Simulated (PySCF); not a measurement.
# triplet ScNH3ClO at 6 levels

Wanted: a comparison of 6 runs (U-wB97X/def2-SVP, UB3LYP/def2-SVP, UBHLYP/def2-SVP, UCAM-B3LYP/def2-SVP, UM06-2X/def2-SVP, UPBE0/def2-SVP) of triplet ScNH3ClO. The job is set up through a Python script.

The calculation is run with PySCF 2.14.0.

3 further runs of the same task are left out: 1 that didn't finish, 2 set aside as unsound or not needed.

### 1 The molecule

The species is ScNH3ClO (7 atoms), meant as a triplet with charge 0. As SMILES of the parent species, `[NH2][Sc]([OH])[Cl]`. The coordinates come from a PBE0-D4/def2-TZVP relaxation. This is one conformer, not always the lowest. That shape belongs to the parent species and isn't relaxed for this state.

Bond lengths: N1–Sc2 1.963 Å, Sc2–O3 1.851 Å, Sc2–Cl4 2.329 Å, N1–H5 1.013 Å, N1–H6 1.012 Å, O3–H7 0.953 Å. Angles: N1–Sc2–O3 114.7°, N1–Sc2–Cl4 118.3°, O3–Sc2–Cl4 127.0°, Sc2–N1–H5 125.3°, Sc2–N1–H6 126.8°, Sc2–O3–H7 168.5°, H5–N1–H6 107.9°.

### 2 A single-point energy at U-wB97X/def2-SVP (run 1)

input.py reads:

```python
from pyscf import gto, dft

mol = gto.M(
    atom='''
N     -1.352666     2.360646    -0.117541
Sc    -0.054802    -1.099632    -0.432180
O      2.853109    -1.743839     1.403689
Cl    -2.248585    -3.922693    -2.999184
H     -2.917359     3.037357    -0.987760
H     -0.599988     3.776051     0.924076
H      4.320292    -2.407700     2.209090
''',
    verbose=3,
    basis='def2-svp',
    unit='bohr',
    max_memory=1860,
    spin=2,
)

ks = dft.UKS(mol, xc='wb97x')
ks.conv_tol = 1e-10
ks.grids.level = 5
ks.kernel()
if not ks.converged:
    ks = ks.newton().run(ks.mo_coeff, ks.mo_occ)

e_tot = ks.e_tot
print(f'total energy: {e_tot:.8f} hartree')
```

Started as:

```
$ OMP_NUM_THREADS=1 python input.py
```

What it wrote:

```text
WARN: HOMO -0.247776108512615 >= LUMO -0.388489490675424

WARN: HOMO -0.0705480822159181 >= LUMO -0.155806242729305

WARN: HOMO -0.137002604335091 >= LUMO -0.173374266154736

converged SCF energy = -1352.34057429927  <S^2> = 2.0035439  2S+1 = 3.0023617
total energy: -1352.34057430 hartree
```

Wall time 74 s (1 thread of Arm Neoverse V1, shared host); peak memory 0.5 GiB.

### 3 The energy at UB3LYP/def2-SVP (run 2)

calc.py reads:

```python
from pyscf import gto, dft

molecule = gto.M(
    atom=[
    ('N', (-0.715800, 1.249200, -0.062200)),
    ('Sc', (-0.029000, -0.581900, -0.228700)),
    ('O', (1.509800, -0.922800, 0.742800)),
    ('Cl', (-1.189900, -2.075800, -1.587100)),
    ('H', (-1.543800, 1.607300, -0.522700)),
    ('H', (-0.317500, 1.998200, 0.489000)),
    ('H', (2.286200, -1.274100, 1.169000)),
],
    max_memory=1860,
    verbose=3,
    spin=2,
    charge=0,
    basis='def2-svp',
)

ks = dft.UKS(molecule, xc='b3lyp')
ks.grids.level = 5
ks.conv_tol = 1e-10
ks.kernel()
if not ks.converged:
    ks = ks.newton().run(ks.mo_coeff, ks.mo_occ)

energy = ks.e_tot
print('E = %.10f Eh' % energy)
```

Started as:

```
$ OMP_NUM_THREADS=1 python calc.py
```

What it wrote:

```text
WARN: HOMO -0.329034395339501 >= LUMO -0.403256907750519

WARN: HOMO 0.0457114838997469 >= LUMO 0.00483187080664482

WARN: HOMO -0.0862419666982905 >= LUMO -0.106331108901577

WARN: HOMO -0.131698006890235 >= LUMO -0.264122979663694

WARN: HOMO -0.114547661090338 >= LUMO -0.26545102431927

WARN: HOMO -0.110519550106967 >= LUMO -0.237075777350079

WARN: HOMO -0.11186688826565 >= LUMO -0.236960505712195

WARN: HOMO -0.115992603213505 >= LUMO -0.237091039131829

WARN: HOMO -0.116124073376947 >= LUMO -0.23624210180626

WARN: HOMO -0.115993478240243 >= LUMO -0.236055502350562

WARN: HOMO -0.116101459934749 >= LUMO -0.235957520490767

WARN: HOMO -0.116077946552045 >= LUMO -0.235882305607208

WARN: HOMO -0.11607798509092 >= LUMO -0.235875920759303

WARN: HOMO -0.116089945469088 >= LUMO -0.235882767797172

WARN: HOMO -0.116085027113641 >= LUMO -0.235884841015485

WARN: HOMO -0.11608567461812 >= LUMO -0.235885626901709

WARN: HOMO -0.116084664458461 >= LUMO -0.235886341722394

WARN: HOMO -0.116084830217861 >= LUMO -0.235887022297351

WARN: HOMO -0.116084871722602 >= LUMO -0.235887247139908

WARN: HOMO -0.116084967431468 >= LUMO -0.235887315467646

WARN: HOMO -0.116085051267737 >= LUMO -0.235887580234152

WARN: HOMO -0.116085089320523 >= LUMO -0.235887531859083

WARN: HOMO -0.116085077402805 >= LUMO -0.235887352152619

WARN: HOMO -0.11608499544137 >= LUMO -0.235887475116733

WARN: HOMO -0.116084997641874 >= LUMO -0.235887389945246

WARN: HOMO -0.116085009407157 >= LUMO -0.235887410709892

converged SCF energy = -1352.41775393883  <S^2> = 2.0047514  2S+1 = 3.003166
E = -1352.4177539388 Eh
```

Wall time 75 s (1 thread of Arm Neoverse V1, shared host); peak memory 0.5 GiB.

Run 3 isn't shown in full; the table further down has it.

### 4 The energy at UCAM-B3LYP/def2-SVP (run 4)

run.py reads:

```python
from pyscf import gto, dft

molecule = gto.M(
    atom=[
    ('N', (-0.715800, 1.249200, -0.062200)),
    ('Sc', (-0.029000, -0.581900, -0.228700)),
    ('O', (1.509800, -0.922800, 0.742800)),
    ('Cl', (-1.189900, -2.075800, -1.587100)),
    ('H', (-1.543800, 1.607300, -0.522700)),
    ('H', (-0.317500, 1.998200, 0.489000)),
    ('H', (2.286200, -1.274100, 1.169000)),
],
    spin=2,
    verbose=3,
    basis='def2-svp',
    max_memory=1860,
    charge=0,
)

ks = dft.UKS(molecule)
ks.xc = 'cam-b3lyp'
ks.grids.level = 5
ks.conv_tol = 1e-10
ks.kernel()
if not ks.converged:
    ks = ks.newton().run(ks.mo_coeff, ks.mo_occ)

energy = ks.e_tot
print('Final energy', energy)
```

Started as:

```
$ OMP_NUM_THREADS=1 python run.py
```

What it wrote:

```text
WARN: HOMO -0.277299113455494 >= LUMO -0.394036151801353

WARN: HOMO -0.0409665234868077 >= LUMO -0.0894652446313061

WARN: HOMO -0.0837358154859786 >= LUMO -0.15957476198845

WARN: HOMO -0.172668634441477 >= LUMO -0.226933332440096

WARN: HOMO -0.16058805429891 >= LUMO -0.20191548726061

WARN: HOMO -0.166166290981119 >= LUMO -0.184272438913318

WARN: HOMO -0.165512203307419 >= LUMO -0.184298492159782

WARN: HOMO -0.165270601655116 >= LUMO -0.182251729867218

WARN: HOMO -0.16526741172347 >= LUMO -0.18215616106439

WARN: HOMO -0.165213759540705 >= LUMO -0.182101646192273

WARN: HOMO -0.165208813343081 >= LUMO -0.182111505420238

WARN: HOMO -0.165200855229615 >= LUMO -0.182103245095281

WARN: HOMO -0.165203702061404 >= LUMO -0.182092758574656

WARN: HOMO -0.165202800963991 >= LUMO -0.182087478565257

WARN: HOMO -0.165201685847172 >= LUMO -0.182082809378548

WARN: HOMO -0.165204121859969 >= LUMO -0.182085349362686

WARN: HOMO -0.165201940738458 >= LUMO -0.18208419554467

WARN: HOMO -0.165202683321244 >= LUMO -0.18208467942951

WARN: HOMO -0.165202644378907 >= LUMO -0.18208474997823

WARN: HOMO -0.165202608197981 >= LUMO -0.182084746856962

converged SCF energy = -1352.37627932931  <S^2> = 2.0035185  2S+1 = 3.0023447
Final energy -1352.3762793293138
```

Wall time 76 s (1 thread of Arm Neoverse V1, shared host); peak memory 0.5 GiB.

Run 5 isn't shown in full; the table further down has it.

### 5 The energy at UPBE0/def2-SVP (run 6)

input.xyz reads:

```xyz
7

N     -0.715800     1.249200    -0.062200
Sc    -0.029000    -0.581900    -0.228700
O      1.509800    -0.922800     0.742800
Cl    -1.189900    -2.075800    -1.587100
H     -1.543800     1.607300    -0.522700
H     -0.317500     1.998200     0.489000
H      2.286200    -1.274100     1.169000
```

run.py reads:

```python
from pyscf import gto, dft

mol = gto.Mole()
mol.atom = 'input.xyz'
mol.basis = 'def2-svp'
mol.max_memory = 1860
mol.verbose = 3
mol.spin = 2
mol.build()

mf = dft.UKS(mol)
mf.xc = 'pbe0'
mf.grids.level = 5
mf.conv_tol = 1e-10
mf.kernel()
if not mf.converged:
    mf = mf.newton().run(mf.mo_coeff, mf.mo_occ)

etot = mf.e_tot
print('Final energy', etot)
```

Started as:

```
$ OMP_NUM_THREADS=1 python run.py
```

What it wrote:

```text
WARN: HOMO -0.314619299484132 >= LUMO -0.400320185316934

WARN: HOMO -0.00327939185077872 >= LUMO -0.00332630066588127

WARN: HOMO -0.0481447338825607 >= LUMO -0.124090566874837

WARN: HOMO -0.152265350144933 >= LUMO -0.249512464539003

WARN: HOMO -0.126178390651314 >= LUMO -0.245031950410508

WARN: HOMO -0.122266605513868 >= LUMO -0.220131772184813

WARN: HOMO -0.124074402012908 >= LUMO -0.225810267247397

WARN: HOMO -0.124435751750851 >= LUMO -0.22399388333346

WARN: HOMO -0.124866975846531 >= LUMO -0.225141154139895

WARN: HOMO -0.12487297840234 >= LUMO -0.224917573731364

WARN: HOMO -0.124917367627269 >= LUMO -0.224848958112281

WARN: HOMO -0.124948318960519 >= LUMO -0.224873556003961

WARN: HOMO -0.124948092443943 >= LUMO -0.224879441996703

WARN: HOMO -0.124940565330343 >= LUMO -0.224880534760216

WARN: HOMO -0.124948463331018 >= LUMO -0.22488378084224

WARN: HOMO -0.124947823737713 >= LUMO -0.224883548711008

WARN: HOMO -0.124949818756854 >= LUMO -0.224888196271826

WARN: HOMO -0.124950694686145 >= LUMO -0.22488764730794

WARN: HOMO -0.124951194009915 >= LUMO -0.2248882456279

WARN: HOMO -0.124950860527781 >= LUMO -0.22488805858437

WARN: HOMO -0.124950786536666 >= LUMO -0.224888081937585

converged SCF energy = -1351.9004641392  <S^2> = 2.0044425  2S+1 = 3.0029602
Final energy -1351.9004641392014
```

It took 60 s on 1 thread of Arm Neoverse V1, shared host; peak memory 0.5 GiB.

### 6 The series

```csv
run,level,energy (Eh),dipole moment (D),HOMO energy (eV),⟨S²⟩,wall time
1,U-wB97X/def2-SVP,-1352.340574,7.98,-5.22,2.004,74 s
2,UB3LYP/def2-SVP,-1352.417754,6.38,-3.16,2.005,75 s
3,UBHLYP/def2-SVP,-1352.308197,7.98,-4.26,2.004,55 s
4,UCAM-B3LYP/def2-SVP,-1352.376279,7.76,-4.50,2.004,76 s
5,UM06-2X/def2-SVP,-1352.296382,7.84,-4.46,2.004,1.9 min
6,UPBE0/def2-SVP,-1351.900464,7.62,-3.40,2.004,60 s
```

### 7 Outcome

```
                                 quantity           value
                      run 6: total energy  -1351.90046 Eh
                     run 6: dipole moment          7.62 D
run 6: HOMO energy (highest over α and β)        -3.40 eV
                              run 6: ⟨S²⟩           2.004
```

The dipole moment (its size) runs from 6.38 D (UB3LYP/def2-SVP) to 7.98 D (U-wB97X/def2-SVP). Totals of different functionals can't be ranked against each other. All runs together took 7.6 min, the longest 1.9 min.
